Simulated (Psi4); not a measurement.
# r2SCAN0/6-31G (density fitting) run of Na2H2O2 ((NaOH)2 ring)

Aim: the vertical ionisation energy of Na2H2O2 ((NaOH)2 ring) at r2SCAN0/6-31G (density fitting), from 2 runs. 

The results are computed with Psi4 1.11.

4 further runs of the same task are left out: 1 that didn't finish, 3 set aside as unsound or not needed.

## (1) The molecule

Na2H2O2 has 6 atoms, charge 0, and is taken as a singlet. The shape comes from GFN2-xTB, which is rough for such elements, and wasn't checked as a minimum.

Bond lengths: Na1–O2 2.020 Å, O2–Na3 2.028 Å, Na1–O4 2.027 Å, Na3–O4 2.019 Å, O2–H5 0.964 Å, O4–H6 0.963 Å. Angles: Na1–O2–Na3 86.9°, O2–Na1–O4 93.0°, O2–Na3–O4 93.0°, Na1–O4–Na3 87.0°, Na1–O2–H5 136.9°, Na3–O2–H5 136.1°, Na1–O4–H6 136.0°, Na3–O4–H6 137.0°.

## (2) A single-point energy at r2SCAN0/6-31G (density fitting)

The input, h2na2o2.in:

```
memory 1600 MB

molecule {
  0 1
  Na     1.25800958    -1.81837007    -1.42549600
  O      2.43974981     0.97785768     0.88849253
  Na    -1.26148667     1.81026314     1.43624855
  O     -2.43954194    -0.98320561    -0.88006435
  H      4.03456528     1.65574024     1.44977899
  H     -4.03129605    -1.64230428    -1.46894081
  units au
}

set {
  basis 6-31G
  scf_type mem_df
}

result, w = energy("r2scan0", return_wfn=True)
```

Run with:

```console
$ psi4 -i h2na2o2.in -o h2na2o2.out -n 1
```

h2na2o2.out:

```text
[...]
  Running in c1 symmetry.
[...]
  Nuclear repulsion =  145.955098765008330
[...]
  Multiplicity = 1
[...]
  Nalpha       = 20
  Nbeta        = 20
[...]
    Number of basis functions: 48
[...]
   @DF-RKS iter   1:  -475.55707975652751   -4.63855e-01   2.39212e-02 ADIIS/DIIS
[...]
   @DF-RKS iter   8:  -476.10073891569596   -6.79921e-09   1.82008e-07 DIIS
[...]
    Orbital Energies [Eh]
    ---------------------
    Doubly Occupied:
       1A    -38.698831     2A    -38.698688     3A    -19.228082
       4A    -19.228045     5A     -2.236957     6A     -2.236499
       7A     -1.116946     8A     -1.113733     9A     -1.113168
      10A     -1.111366    11A     -1.109730    12A     -1.108289
      13A     -0.889735    14A     -0.886435    15A     -0.372406
      16A     -0.346786    17A     -0.223565    18A     -0.214543
      19A     -0.212567    20A     -0.198232
[...]
  @DF-RKS Final Energy:  -476.10073891569596
   => Energetics <=
    Nuclear Repulsion Energy =            145.9550987650083300
    One-Electron Energy =                -960.4077578027942081
    Two-Electron Energy =                 373.9283571071412666
    DFT Exchange-Correlation Energy =     -35.5764369850513020
    Empirical Dispersion Energy =           0.0000000000000000
    VV10 Nonlocal Energy =                  0.0000000000000000
    Total Energy =                       -476.1007389156959562
[...]
 Multipole Moments:
 ------------------------------------------------------------------------------------
     Multipole            Electronic (a.u.)      Nuclear  (a.u.)        Total (a.u.)
 ------------------------------------------------------------------------------------
 L = 1.  Multiply by 2.5417464519 to convert [e a0] to [Debye]
 Dipole X            :         -0.0055370            0.0033500           -0.0021870
 Dipole Y            :         -0.0057918            0.0106880            0.0048962
 Dipole Z            :          0.0060019           -0.0148397           -0.0088378
 Magnitude           :                                                    0.0103375
[...]
```

It took 4.5 s on 1 thread of Intel Xeon 6975P-C (Granite Rapids), shared host; peak memory 0.6 GiB.

## (3) The doublet cation at the same level

The input, input.dat:

```
memory 1.6 GB

molecule mol {
  1 2
  Na
  O 1 R2
  Na 2 R3 1 A3
  O 3 R4 2 A4 1 D4
  H 2 R5 1 A5 4 D5
  H 4 R6 3 A6 2 D6

  R2 = 2.019901
  R3 = 2.02835
  A3 = 86.9487
  R4 = 2.018975
  A4 = 93.00321
  D4 = -0.05477
  R5 = 0.963917
  A5 = 136.92679
  D5 = -178.32915
  R6 = 0.963461
  A6 = 137.00068
  D6 = 179.86302
}

set {
  reference uks
  scf_type  mem_df
}

energy('r2scan0/6-31G')
```

Run with:

```console
$ psi4 -i input.dat -o output.dat -n 1
```

output.dat:

```text
[...]
  Running in c1 symmetry.
[...]
  Nuclear repulsion =  145.955089292206168
[...]
  Multiplicity = 2
[...]
  Nalpha       = 20
  Nbeta        = 19
[...]
    Number of basis functions: 48
[...]
   @DF-UKS iter   1:  -475.58554026839687   -4.92315e-01   1.57458e-02 ADIIS/DIIS
[...]
   @DF-UKS iter  10:  -475.82208904527039   -1.23704e-08   4.75334e-07 DIIS
[...]
   @S^2 Observed:                7.639984959E-01
[...]
    Orbital Energies [Eh]
    ---------------------
    Alpha Occupied:
       1A    -38.930975     2A    -38.930882     3A    -19.550361
       4A    -19.549685     5A     -2.467724     6A     -2.467225
       7A     -1.350649     8A     -1.345686     9A     -1.343825
      10A     -1.343216    11A     -1.341224    12A     -1.340423
      13A     -1.206281    14A     -1.202907    15A     -0.668445
      16A     -0.645904    17A     -0.552171    18A     -0.545197
      19A     -0.521444    20A     -0.514695
    Alpha Virtual:
      21A     -0.151600    22A     -0.121736    23A     -0.098838
      24A     -0.096524    25A     -0.066340    26A     -0.064667
[...]
  @DF-UKS Final Energy:  -475.82208904527039
   => Energetics <=
    Nuclear Repulsion Energy =            145.9550892922061678
    One-Electron Energy =                -949.9379518747794009
    Two-Electron Energy =                 363.4779118709312797
    DFT Exchange-Correlation Energy =     -35.3171383336284208
    Empirical Dispersion Energy =           0.0000000000000000
    VV10 Nonlocal Energy =                  0.0000000000000000
    Total Energy =                       -475.8220890452703884
[...]
 Multipole Moments:
 ------------------------------------------------------------------------------------
     Multipole            Electronic (a.u.)      Nuclear  (a.u.)        Total (a.u.)
 ------------------------------------------------------------------------------------
 L = 1.  Multiply by 2.5417464519 to convert [e a0] to [Debye]
 Dipole X            :          0.0063503           -0.0183407           -0.0119905
 Dipole Y            :          0.0003270            0.0030456            0.0033726
 Dipole Z            :          0.0023220           -0.0001291            0.0021929
 Magnitude           :                                                    0.0126473
[...]
```

It took 6 s on 1 thread of Intel Xeon 6975P-C (Granite Rapids), shared host; peak memory 0.6 GiB.

## (4) Summary of results

Level: r2SCAN0/6-31G (density fitting).

| quantity | value |
| --- | --- |
| singlet Na2H2O2: total energy | -476.10074 Eh |
| singlet Na2H2O2: dipole moment | 0.03 D |
| singlet Na2H2O2: HOMO energy | -5.39 eV |
| singlet Na2H2O2: LUMO energy | -0.14 eV |
| singlet Na2H2O2: HOMO–LUMO gap | 5.26 eV |
| doublet cation: total energy | -475.82209 Eh |
| doublet cation: HOMO energy (highest over α and β) | -11.43 eV |
| doublet cation: LUMO energy (lowest over α and β) | -9.86 eV |
| doublet cation: ⟨S²⟩ | 0.764 |
| vertical ionisation energy (to the doublet cation) | 7.582 eV |

What this shows: Removing an electron at fixed nuclei costs 7.58 eV (732 kJ/mol). The negative HOMO energy of the first species, 5.39 eV, lies 2.19 eV below that difference.
